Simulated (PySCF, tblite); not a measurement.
# C₅H₁₁B₂N₂P: geometry, infrared bands and NMR shifts

Wanted: the infrared bands and NMR shifts of C₅H₁₁B₂N₂P (`CNBPBn1cccc1`), by calculation.

The runs use tblite 0.8.0 and PySCF 2.14.0, with density-fitted response routines of our own; the level of theory stands in each step. All values are computed, except where a source is named. Atoms are numbered from 0 throughout.

## (1) The starting structure

21 atoms, charge 0, multiplicity 1; geometry from: force field or distance geometry start.

Bonds of the start (Å): C0–N1 1.47, N1–B2 1.53, B2–P3 1.93, P3–B4 1.92, B4–N5 1.54, N5–C6 1.34, C6–C7 1.38, C7–C8 1.39, C8–C9 1.36, C9–N5 1.35, C0–H10 1.12, C0–H11 1.11, C0–H12 1.09, N1–H13 1.03, B2–H14 1.19, P3–H15 1.45, B4–H16 1.19, C6–H17 1.08, C7–H18 1.09, C8–H19 1.08, C9–H20 1.10.

## (2) Optimising the geometry with GFN2-xTB

What the job is given:

```
{"job": {"kind": "relax", "xc": "GFN2-xTB", "basis": "xTB"}, "charge": 0, "multiplicity": 1}
C      4.356700    -0.450900     0.149300
N      3.524600     0.724700    -0.147500
B      2.195300     0.147100    -0.624300
P      0.820000    -0.008000     0.716900
B     -0.686900     1.028800     0.146900
N     -2.065100     0.353200     0.027400
C     -2.425100    -0.606200    -0.839900
C     -3.738900    -0.967900    -0.630800
C     -4.183900    -0.173500     0.421900
C     -3.141000     0.615700     0.796600
H      3.971600    -0.833700     1.124400
H      4.132600    -1.192200    -0.647200
H      5.409800    -0.170100     0.214500
H      3.391800     1.302000     0.693600
H      2.295200    -0.773100    -1.374100
H      1.251900     0.351300     2.053600
H     -0.736700     2.201300     0.349600
H     -1.739100    -1.016100    -1.572300
H     -4.320000    -1.713400    -1.167800
H     -5.170100    -0.171800     0.864200
H     -3.151600     1.369600     1.599300
```

On the command line:

```
> OMP_NUM_THREADS=1 python probes_run.py task.json out
```

One launch serves the whole session: the jobs run in the order shown.

The program printed:

```text
step      E/eV     max force
  0    -737.12010    3.056
  1    -737.51871    1.451
  2    -737.74185    1.454
  3    -737.95359    1.748
  4    -738.15736    1.128
  5    -738.27813    0.947
  6    -738.38766    0.734
  7    -738.43756    0.680
  8    -738.48877    0.544
  9    -738.52909    0.610
 10    -738.56971    0.689
 11    -738.60729    0.742
 12    -738.64245    0.744
 13    -738.67810    0.646
 14    -738.72292    0.524
 15    -738.77011    0.639
 16    -738.82369    0.748
 17    -738.88044    0.854
 18    -738.93636    0.829
 19    -739.00186    0.598
 20    -739.05707    0.635
 21    -739.10569    0.547
 22    -739.14374    0.388
 23    -739.16792    0.611
 24    -739.19152    0.526
 25    -739.21605    0.458
 26    -739.25527    0.279
 27    -739.26818    0.277
 28    -739.28420    0.263
 29    -739.29599    0.277
 30    -739.31026    0.263
 31    -739.32187    0.220
 32    -739.33247    0.206
 33    -739.34297    0.201
 34    -739.35572    0.228
 35    -739.36717    0.266
 36    -739.37619    0.249
 37    -739.38387    0.199
 38    -739.39404    0.191
 39    -739.40422    0.203
 40    -739.41307    0.234
 41    -739.42113    0.212
 42    -739.43032    0.210
 43    -739.43926    0.220
 44    -739.44638    0.195
 45    -739.45248    0.191
 46    -739.46005    0.210
 47    -739.47101    0.279
 48    -739.48536    0.297
 49    -739.50018    0.338
 50    -739.51453    0.324
 51    -739.52626    0.274
 52    -739.53937    0.330
 53    -739.55170    0.328
 54    -739.56310    0.262
 55    -739.57176    0.196
 56    -739.57953    0.183
 57    -739.58667    0.184
 58    -739.59303    0.195
 59    -739.59914    0.188
 60    -739.60552    0.181
 61    -739.61194    0.211
 62    -739.61901    0.236
 63    -739.62499    0.332
 64    -739.63592    0.316
 65    -739.64904    0.318
 66    -739.66503    0.321
 67    -739.67712    0.259
 68    -739.69213    0.316
 69    -739.70655    0.256
 70    -739.71553    0.266
 71    -739.72036    0.217
 72    -739.72608    0.196
 73    -739.73452    0.232
 74    -739.74318    0.181
 75    -739.74768    0.189
 76    -739.75204    0.161
 77    -739.75787    0.195
 78    -739.76387    0.186
 79    -739.76813    0.121
 80    -739.77059    0.111
 81    -739.77239    0.142
 82    -739.77434    0.114
 83    -739.77665    0.087
 84    -739.77878    0.133
 85    -739.78009    0.106
 86    -739.78131    0.094
 87    -739.78246    0.079
 88    -739.78340    0.083
 89    -739.78480    0.085
 90    -739.78616    0.068
 91    -739.78748    0.068
 92    -739.78870    0.075
 93    -739.78993    0.070
 94    -739.79106    0.066
 95    -739.79200    0.068
 96    -739.79282    0.075
 97    -739.79377    0.068
 98    -739.79497    0.083
 99    -739.79608    0.075
100    -739.79679    0.063
101    -739.79728    0.063
102    -739.79779    0.065
103    -739.79849    0.056
104    -739.79930    0.073
105    -739.80006    0.063
106    -739.80076    0.072
107    -739.80152    0.088
108    -739.80251    0.086
109    -739.80367    0.085
110    -739.80475    0.071
111    -739.80570    0.068
112    -739.80656    0.069
113    -739.80763    0.091
114    -739.80901    0.114
115    -739.81064    0.122
116    -739.81190    0.115
117    -739.81313    0.085
118    -739.81406    0.062
119    -739.81481    0.066
120    -739.81552    0.078
121    -739.81633    0.079
122    -739.81711    0.077
123    -739.81782    0.061
124    -739.81833    0.048
125    -739.81861    0.048
126    -739.81887    0.043
127    -739.81916    0.032
128    -739.81933    0.031
129    -739.81949    0.035
130    -739.81969    0.032
131    -739.81994    0.033
132    -739.82026    0.041
133    -739.82070    0.056
134    -739.82138    0.075
135    -739.82238    0.074
136    -739.82357    0.065
137    -739.82472    0.075
138    -739.82574    0.070
139    -739.82653    0.065
140    -739.82732    0.067
141    -739.82796    0.045
142    -739.82842    0.048
143    -739.82866    0.040
144    -739.82897    0.042
145    -739.82918    0.034
146    -739.82933    0.024
147    -739.82943    0.020
148    -739.82950    0.022
149    -739.82956    0.014
150    -739.82960    0.011
151    -739.82962    0.011
152    -739.82964    0.011
153    -739.82966    0.010
154    -739.82969    0.012
155    -739.82973    0.017
156    -739.82979    0.020
157    -739.82985    0.019
158    -739.82990    0.016
159    -739.82994    0.018
160    -739.82999    0.016
161    -739.83005    0.019
162    -739.83011    0.023
163    -739.83017    0.017
164    -739.83022    0.015
165    -739.83024    0.011
166    -739.83026    0.009
```

Relaxation path: (not every step is listed)

| step | energy from step 0 (eV) | largest force (eV/Å) |
| --- | --- | --- |
| 0 | 0.0000 | 3.0561 |
| 1 | -0.3986 | 1.4508 |
| 2 | -0.6218 | 1.4544 |
| 3 | -0.8335 | 1.7478 |
| 4 | -1.0373 | 1.1282 |
| 5 | -1.1580 | 0.9466 |
| 6 | -1.2676 | 0.7340 |
| 7 | -1.3175 | 0.6799 |
| 8 | -1.3687 | 0.5441 |
| 23 | -2.0478 | 0.6112 |
| 38 | -2.2739 | 0.1906 |
| 53 | -2.4316 | 0.3279 |
| 68 | -2.5720 | 0.3155 |
| 83 | -2.6566 | 0.0869 |
| 98 | -2.6749 | 0.0832 |
| 113 | -2.6875 | 0.0911 |
| 128 | -2.6992 | 0.0315 |
| 143 | -2.7086 | 0.0395 |
| 158 | -2.7098 | 0.0164 |
| 161 | -2.7100 | 0.0193 |
| 162 | -2.7100 | 0.0228 |
| 163 | -2.7101 | 0.0175 |
| 164 | -2.7101 | 0.0151 |
| 165 | -2.7101 | 0.0108 |
| 166 | -2.7102 | 0.0094 |

Close pairs (by a distance rule), those that changed most:

| bond | before (Å) | after (Å) | change (Å) |
| --- | --- | --- | --- |
| N1–B2 | 1.526 | 1.379 | -0.146 |
| B4–N5 | 1.540 | 1.423 | -0.117 |
| P3–H15 | 1.450 | 1.385 | -0.065 |
| P3–B4 | 1.916 | 1.859 | -0.057 |
| B2–P3 | 1.927 | 1.886 | -0.041 |
| N5–C6 | 1.342 | 1.378 | +0.035 |
| N5–C9 | 1.348 | 1.379 | +0.030 |
| C7–C8 | 1.392 | 1.422 | +0.030 |

The next job starts from the end point, and lists it.

## (3) Vibrational analysis with GFN2-xTB

What the job is given:

```
{"job": {"kind": "ir", "xc": "GFN2-xTB", "basis": "xTB"}, "charge": 0, "multiplicity": 1}
C      3.893987    -0.287802    -0.763975
N      2.954379     0.008531     0.293426
B      1.633192    -0.379103     0.377176
P      0.636398     0.069171     1.914533
B     -0.845242     1.009145     1.299935
N     -1.844731     0.380901     0.505651
C     -1.908262    -0.946864     0.142689
C     -3.017524    -1.161748    -0.609940
C     -3.683296     0.088178    -0.733748
C     -2.949529     0.997394    -0.042047
H      4.735884    -0.872873    -0.383466
H      3.391383    -0.861259    -1.539271
H      4.285774     0.633205    -1.204486
H      3.377873     0.543663     1.040212
H      1.160354    -1.017702    -0.482973
H      1.399235     1.104771     2.428691
H     -1.030518     2.118923     1.632383
H     -1.152945    -1.633229     0.475504
H     -3.338608    -2.094436    -1.030724
H     -4.593703     0.271039    -1.270356
H     -3.113023     2.047038     0.105018
```

The program printed:

```text
mode    cm-1     km/mol
  1      35.6      1.07
  2      59.6      0.55
  3      77.2      2.08
  4     117.7      0.35
  5     142.9      0.58
  6     159.2      0.47
  7     183.6      0.48
  8     225.2      0.56
  9     238.9      4.73
 10     329.8      3.36
 11     376.5      5.32
 12     572.5      2.72
 13     585.3     34.53
 14     611.1      6.29
 15     630.3    116.76
 16     648.0     18.02
 17     711.5    103.56
 18     769.0      9.41
 19     778.2     13.03
 20     782.3     47.94
 21     790.3     10.63
 22     794.1      6.03
 23     829.0      2.75
 24     835.6      1.83
 25     844.5      0.15
 26     869.7     21.18
 27     960.8     23.81
 28     985.4     15.25
 29    1047.5     47.57
 30    1059.5     42.37
 31    1082.6      2.58
 32    1092.1     11.15
 33    1107.9      3.87
 34    1116.7    105.91
 35    1124.5     58.56
 36    1196.7     12.12
 37    1285.8     46.85
 38    1309.4    351.39
 39    1317.7      5.21
 40    1410.4     49.13
 41    1418.5    159.52
 42    1458.0    182.71
 43    1479.2      5.30
 44    1480.1    191.10
 45    1498.2     56.10
 46    1575.1      0.38
 47    2304.0    179.24
 48    2609.0    114.10
 49    2627.6     98.70
 50    2944.9     38.85
 51    2965.7     74.93
 52    3042.1     17.14
 53    3143.7     14.94
 54    3153.6      9.80
 55    3162.8     53.88
 56    3171.4     38.00
 57    3408.6     10.29
```

Hardware: 1 thread of Arm Neoverse N1, shared host.

The strongest bands and the atoms that carry them (share of the mass-weighted mode):

| cm⁻¹ | km/mol | atoms |
| --- | --- | --- |
| 630 | 116.8 | H13 39 %, B2 19 %, H14 16 %, N1 15 % |
| 1117 | 105.9 | H11 26 %, H14 18 %, N1 16 %, C0 11 % |
| 1309 | 351.4 | N5 30 %, C7 21 %, C8 20 %, B4 15 % |
| 1418 | 159.5 | N5 28 %, C7 20 %, C8 20 % |
| 1458 | 182.7 | N1 32 %, B2 18 %, H12 15 %, H10 14 % |
| 1480 | 191.1 | C6 28 %, C9 28 %, C7 13 %, C8 13 % |
| 2304 | 179.2 | H15 97 % |
| 2609 | 114.1 | H16 92 % |

## (4) Nuclear shieldings: PBE0/pcSseg-1

The job, as its differences from that of step 3:

```diff
@@ -1,2 +1,2 @@
-{"job": {"kind": "ir", "xc": "GFN2-xTB", "basis": "xTB"}, "charge": 0, "multiplicity": 1}
+{"job": {"kind": "nmr", "xc": "PBE0", "basis": "pcSseg-1"}, "charge": 0, "multiplicity": 1}
 C      3.893987    -0.287802    -0.763975
```

Method: GIAO PBE0/pcSseg-1 NMR shielding, non-relativistic, gas phase.

The program printed:

```text
coarse grid: 18176 points
cycle   1  E = -697.0439711612  dE =  1.584e+00  |g| = 4.275e-01  |ddm| = 4.144e+00
cycle   2  E = -697.0335691304  dE =  1.040e-02  |g| = 4.917e-01  |ddm| = 9.011e-01
cycle   3  E = -697.0922130938  dE = -5.864e-02  |g| = 1.178e-01  |ddm| = 5.062e-01
cycle   4  E = -697.0955959399  dE = -3.383e-03  |g| = 4.155e-02  |ddm| = 1.576e-01
cycle   5  E = -697.0960177194  dE = -4.218e-04  |g| = 1.353e-02  |ddm| = 5.086e-02
cycle   6  E = -697.0960589676  dE = -4.125e-05  |g| = 3.990e-03  |ddm| = 1.459e-02
cycle   7  E = -697.0960620548  dE = -3.087e-06  |g| = 9.382e-04  |ddm| = 3.393e-03
final grid: 171464 points
cycle   8  E = -697.1496436413  dE = -5.592e-05  |g| = 9.438e-03  |ddm| = 4.655e-02
cycle   9  E = -697.1496319560  dE =  1.169e-05  |g| = 1.179e-02  |ddm| = 1.925e-02
cycle  10  E = -697.1496668865  dE = -3.493e-05  |g| = 1.478e-03  |ddm| = 1.108e-02
cycle  11  E = -697.1496673474  dE = -4.609e-07  |g| = 3.726e-04  |ddm| = 1.187e-03
cycle  12  E = -697.1496673750  dE = -2.758e-08  |g| = 1.162e-04  |ddm| = 3.983e-04
cycle  13  E = -697.1496673781  dE = -3.108e-09  |g| = 5.351e-05  |ddm| = 1.679e-04
cycle  14  E = -697.1496673789  dE = -7.606e-10  |g| = 1.353e-05  |ddm| = 6.317e-05
converged SCF energy = -697.1496673789

GIAO shielding tensors (ppm)
atom      isotropic    diamagn.    paramagn.     s11        s22        s33       span
  0 C      146.985     241.303     -94.317    126.859    127.623    186.474     59.615
  1 N      137.445     323.867    -186.422     36.934    173.435    201.967    165.033
  2 B       60.912     202.746    -141.834     25.568     47.202    109.965     84.397
  3 P      471.551     973.106    -501.555    392.242    481.175    541.236    148.993
  4 B       47.026     198.134    -151.108    -24.515     51.938    113.654    138.169
  5 N       39.067     323.605    -284.538    -72.710    -11.887    201.797    274.507
  6 C       56.214     253.669    -197.455    -31.345     66.904    133.083    164.428
  7 C       65.754     257.953    -192.199    -22.294     60.565    158.992    181.286
  8 C       66.617     259.497    -192.881    -21.382     61.862    159.370    180.752
  9 C       54.127     246.707    -192.580    -28.856     68.142    123.096    151.951
 10 H       28.563      25.072       3.491     24.013     26.433     35.242     11.229
 11 H       28.569      28.988      -0.419     24.977     27.973     32.758      7.781
 12 H       28.576      27.181       1.395     24.012     26.695     35.021     11.009
 13 H       27.574      34.002      -6.429     20.366     30.130     32.225     11.859
 14 H       26.280      35.433      -9.153     24.019     24.879     29.941      5.922
 15 H       29.300      34.558      -5.258     24.383     28.401     35.116     10.733
 16 H       25.003      31.959      -6.955     21.952     23.176     29.881      7.929
 17 H       24.345      34.107      -9.762     20.112     23.539     29.383      9.271
 18 H       25.042      32.420      -7.378     22.782     25.427     26.918      4.137
 19 H       25.124      30.738      -5.614     22.993     25.804     26.573      3.580
 20 H       24.888      29.524      -4.636     21.687     26.104     26.874      5.187
```

Run time: 89 s. Hardware: 1 thread of Arm Neoverse N1, shared host; peak memory 1.1 GiB.

Shifts follow as δ = σ(reference) − σ, with reference shieldings (ppm) from runs at the same level and on the same kind of geometry: 1H TMS 31.72, 13C TMS 186.9, 15N NH3 267.7, 31P H3PO4 318.4, 11B BF3·OEt2 100.1. The references are single molecules in the gas phase, so shifts against H2O, NH3, PH3, H3PO4 or CFCl3 are not on the usual liquid scales and can be off by tens of ppm. Atoms listed in one row are averaged.

| atoms | environment | σ (ppm) | δ (ppm) | δ scaled to CDCl3 |
| --- | --- | --- | --- | --- |
| C6, C9 | aromatic CH next to a ring nitrogen | 55.2 | 131.8 | 126.7 |
| C7, C8 | aromatic CH | 66.2 | 120.7 | 115.9 |
| C0 | methyl carbon bonded to N | 147.0 | 39.9 | 37.1 |
| H17, H20 | hydrogen on an aromatic CH next to a ring nitrogen | 24.62 | 7.10 | 6.80 |
| H16 | hydrogen on a boron bonded to N, P | 25.00 | 6.71 | – |
| H18, H19 | hydrogen on an aromatic CH | 25.08 | 6.63 | 6.36 |
| H14 | hydrogen on a boron bonded to N, P | 26.28 | 5.44 | – |
| H13 | hydrogen on a nitrogen bonded to C, B | 27.57 | 4.14 | – |
| H10, H11, H12 | hydrogen on a methyl carbon bonded to N | 28.57 | 3.15 | 3.07 |
| H15 | hydrogen on a phosphorus bonded to 2 B | 29.30 | 2.42 | – |
| N5 | pyrrole-type ring nitrogen | 39.1 | 228.7 | – |
| N1 | nitrogen bonded to C, B, H | 137.4 | 130.3 | – |
| B4 | boron bonded to N, P, H | 47.0 | 53.0 | – |
| B2 | boron bonded to N, P, H | 60.9 | 39.2 | – |
| P3 | phosphorus bonded to 2 B, H | 471.6 | -153.2 | – |

The scaled column applies a straight-line fit of computed shieldings to shifts measured in CDCl3 (root-mean-square error 0.16 ppm for H, 1.9 ppm for C).

Charges from the same density, by scheme (e):

| atoms | Mulliken | IAO | Hirshfeld | ESP fit |
| --- | --- | --- | --- | --- |
| C0 | -0.09 | -0.30 | -0.05 | -0.21 |
| N1 | -0.52 | -0.35 | -0.16 | -0.27 |
| B2 | 0.15 | -0.09 | 0.07 | 0.09 |
| P3 | -0.25 | 0.15 | -0.02 | -0.38 |
| B4 | 0.24 | -0.04 | 0.10 | 0.08 |
| N5 | -0.56 | -0.13 | -0.07 | 0.35 |
| C6, C9 | 0.14 | -0.10 | -0.02 | -0.35 |
| C7, C8 | -0.15 | -0.20 | -0.09 | -0.18 |

Mayer bond orders: C0–N1 0.96, N1–B2 1.37, B2–P3 1.01, P3–B4 1.11, B4–N5 1.08, N5–C6 1.09, C6–C7 1.60, C7–C8 1.27, C8–C9 1.59, C9–N5 1.08.

Ring of atoms N5, C6, C7, C8, C9: NICS(0) -9.8, NICS(1) -9.5, NICS(1)zz -24.9 ppm (means of both faces).

## (5) Results

| quantity | value |
| --- | --- |
| strongest single infrared mode (GFN2-xTB) | 1309 cm⁻¹, 351 km/mol |
| zero-point energy (GFN2-xTB) | 100.8 kcal/mol |
| 13C shifts against TMS (PBE0/pcSseg-1, means over atoms taken as alike) | 131.8, 120.7, 39.9 ppm |
| 1H shifts against TMS (PBE0/pcSseg-1, means over atoms taken as alike) | 7.10, 6.71, 6.63, 5.44, 4.14, 3.15, 2.42 ppm |
| 15N shifts against NH3 (PBE0/pcSseg-1) | 228.7, 130.3 ppm |
| 11B shifts against BF3·OEt2 (PBE0/pcSseg-1) | 53.0, 39.2 ppm |
| 31P shifts against H3PO4 (PBE0/pcSseg-1) | -153.2 ppm |

Over 166 steps the energy fell by 2.710 eV; of the close pairs, N1–B2 changed most, 1.526 to 1.379 Å. No mode is imaginary among the 57: a minimum at this level. The strongest single mode, at 1309 cm⁻¹, is spread over several atoms, N5, C7, C8, B4 among them. GFN2-xTB is a fitted tight-binding method: band positions and strengths are rough. Its intensities can rank the bands wrongly. At PBE0/pcSseg-1: Shielding is most anisotropic at N5 (span 275 ppm, paramagnetic term -285 ppm). NICS(1)zz of -25 ppm above the planar ring from N5 marks a diatropic (aromatic) ring current.
